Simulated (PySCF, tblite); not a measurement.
**C4H9BrOSi: geometry, infrared bands and NMR shifts**

Aim: predict the infrared bands and NMR shifts of C4H9BrOSi (`CO[SiH2]C/C=C\Br`).

Programs: tblite 0.8.0 and PySCF 2.14.0, with density-fitted response routines of our own. Each step states its level of theory. These are calculated values for one molecule in the gas phase, unless marked as measured. Atoms are numbered from 0 throughout.

## Step 1: The molecule as given

16 atoms, charge 0, multiplicity 1; geometry from: force field or distance geometry start.

Bonds of the start (Å): C0–O1 1.40, O1–Si2 1.67, Si2–C3 1.86, C3–C4 1.52, C4–C5 1.34, C5–Br6 1.86, C0–H7 1.10, C0–H8 1.09, C0–H9 1.10, Si2–H10 1.49, Si2–H11 1.49, C3–H12 1.11, C3–H13 1.09, C4–H14 1.08, C5–H15 1.08.

## Step 2: Relaxing the molecule with GFN2-xTB

The job: settings as JSON, then the geometry in Å.

```
{"job": {"kind": "relax", "xc": "GFN2-xTB", "basis": "xTB"}, "charge": 0, "multiplicity": 1}
C     -2.989200     0.117500    -0.027000
O     -1.685500    -0.051500     0.461300
Si    -0.457600     0.896400    -0.156200
C      1.220800     0.502900     0.548900
C      1.657200    -0.939100     0.389100
C      2.660700    -1.395800    -0.375200
Br     3.798900    -0.395300    -1.451500
H     -3.357700     1.139600     0.172900
H     -3.046500    -0.106500    -1.096600
H     -3.659600    -0.581900     0.501700
H     -0.462800     0.724900    -1.635400
H     -0.808400     2.314400     0.122900
H      1.193200     0.708700     1.643300
H      1.953300     1.192500     0.128900
H      1.086400    -1.663200     0.955500
H      2.889300    -2.454700    -0.398600
```

The run is started by

```bash
$ OMP_NUM_THREADS=1 python probes_run.py task.json out
```

This one command runs all jobs of the session in turn.

**Question.** This job is followed by: GFN2-xTB harmonic vibrations, gas phase; GIAO PBE0/pcSseg-1 NMR shielding, non-relativistic, gas phase. What will the session give for the following? strongest single infrared mode (GFN2-xTB); zero-point energy (GFN2-xTB); 13C shifts against TMS (PBE0/pcSseg-1); 1H shifts against TMS (PBE0/pcSseg-1, means over atoms taken as alike); 17O shifts against H2O (PBE0/pcSseg-1); 29Si shifts against TMS (PBE0/pcSseg-1); 79Br shifts against HBr (PBE0/pcSseg-1).

The runs gave:

| quantity | value |
| --- | --- |
| strongest single infrared mode (GFN2-xTB) | 2226 cm⁻¹, 418 km/mol |
| zero-point energy (GFN2-xTB) | 73.7 kcal/mol |
| 13C shifts against TMS (PBE0/pcSseg-1) | 141.9, 125.9, 54.5, 22.4 ppm |
| 1H shifts against TMS (PBE0/pcSseg-1, means over atoms taken as alike) | 6.67, 6.16, 4.92, 3.79, 1.99 ppm |
| 17O shifts against H2O (PBE0/pcSseg-1) | -2.1 ppm |
| 29Si shifts against TMS (PBE0/pcSseg-1) | -15.6 ppm |
| 79Br shifts against HBr (PBE0/pcSseg-1) | 440 ppm |

**Reading.** The optimisation took 97 steps and gained 0.246 eV; among the close pairs (by a distance rule), O1–Si2 changed most, from 1.670 to 1.621 Å. No mode is imaginary among the 42: a minimum at this level. The strongest single mode, at 2226 cm⁻¹, moves mainly H11. GFN2-xTB is a fitted tight-binding method: band positions and strengths are rough. Its intensities can rank the bands wrongly. C5 stands next to heavy halogen, whose spin-orbit shielding this run leaves out, so the computed shift lies too far downfield, most of all for carbon beside Br or I. At PBE0/pcSseg-1: The largest span, 1104 ppm, is at Br6, where the paramagnetic term is -941 ppm. Spin-orbit coupling is left out, which matters for shieldings and couplings at and beside the heavy atoms.

Wall-clock times with 16 atoms in the input: PBE0/pcSseg-1 NMR shielding in PySCF, 31 s, on one thread of Arm Neoverse V1. The times give a sense of scale. The hosts were shared, so the times are rough.
